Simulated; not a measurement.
# C2H8SiSn, SMILES C1[CH2][SnH2][SiH2]1: vertical energies of changing the electron count

Program: the DFT code, driven from Python.

Interactive session:
```pycon
>>> from dataclasses import dataclass
>>> import dft
>>> @dataclass(frozen=True)
... class Options:
...     basis: str = 'def2-SVPD'
...     xc: str = 'HF'
...
>>> opts = Options()
>>> def energy(molecule, charge=0, unpaired=0):
...     calc = (
...         molecule.calculation()
...         .basis(gaussian=opts.basis)
...         .functional(opts.xc)
...     )
...     if charge:
...         calc = calc.charge(charge)
...     if unpaired:
...         calc = calc.spin('collinear', total=unpaired)
...     return calc.run(threads=1).report['free_energy_ev']
...
>>> geometry_ang = [
...     ('C', [-1.15, -0.0974, 0.4318]),
...     ('C', [-0.0087, 0.7526, 0.9649]),
...     ('Sn', [1.576, 0.2246, -0.3801]),
...     ('Si', [-0.3723, -0.9438, -1.0372]),
...     ('H', [-2.013, 0.6108, 0.0609]),
...     ('H', [-1.5714, -0.7615, 1.1726]),
...     ('H', [-0.1765, 1.8491, 0.9167]),
...     ('H', [0.2782, 0.4712, 1.9995]),
...     ('H', [2.0554, 1.5402, -1.4094]),
...     ('H', [2.7986, -0.8177, 0.4108]),
...     ('H', [-0.379, -2.4058, -0.7923]),
...     ('H', [-0.9604, -0.4776, -2.3042]),
... ]
>>> mol = dft.Crystal.molecule()
>>> for symbol, xyz in geometry_ang:
...     mol = mol.atom(symbol, xyz)
...
>>> # total-energy differences at one geometry
>>> parent = energy(mol, 0, 0)

>>> cation = energy(mol, 1, 1)
>>> print(f'E(N)   = {parent:.5f} eV')
E(N)   = -15849.22832 eV
>>> print(f'E(N-1) = {cation:.5f} eV  (1 unpaired)')
E(N-1) = -15841.30828 eV  (1 unpaired)
>>> print(f'vertical ionisation energy {cation - parent:.3f} eV')
vertical ionisation energy 7.920 eV
>>> anion = energy(mol, -1, 1)
>>> print(f'E(N+1) = {anion:.5f} eV  (1 unpaired)')
E(N+1) = -15847.35970 eV  (1 unpaired)
>>> print(f'vertical electron affinity {parent - anion:.3f} eV' + ('' if anion < parent else ' (unbound in this basis)'))
vertical electron affinity -1.869 eV (unbound in this basis)
>>> print(f'fundamental gap IP - EA = {cation + anion - 2 * parent:.3f} eV')
fundamental gap IP - EA = 9.789 eV
```

At this unrelaxed geometry removing an electron costs 7.92 eV and an added one is unbound in this basis (by 1.87 eV).

Caveats:
- Total energies depend on the basis set; only differences at equal settings carry meaning.
- The geometry is a force-field or estimated start, not a minimum of this method, and the basis set is short of its limit. All parts are taken at fixed geometry, without zero-point energy. At an unrelaxed start these energies can be a whole eV from those at the minimum, and a small affinity can change sign.
- def2 sets replace the cores of elements past krypton by effective core potentials.
- Hartree-Fock leaves correlation out, so bond, atomisation and ionisation energies come out well too low.
- A negative electron affinity means that the anion is unbound here; its size hangs on the basis and tends to about zero as the basis grows, and so does its part in any gap built on it.
- Finished in 65 s on 1 thread of Intel(R) Xeon(R) 6975P-C (Granite Rapids) (shared host), peak memory 0.8 GiB.

(Lines on the test bed's own set-up are left out of the output.)
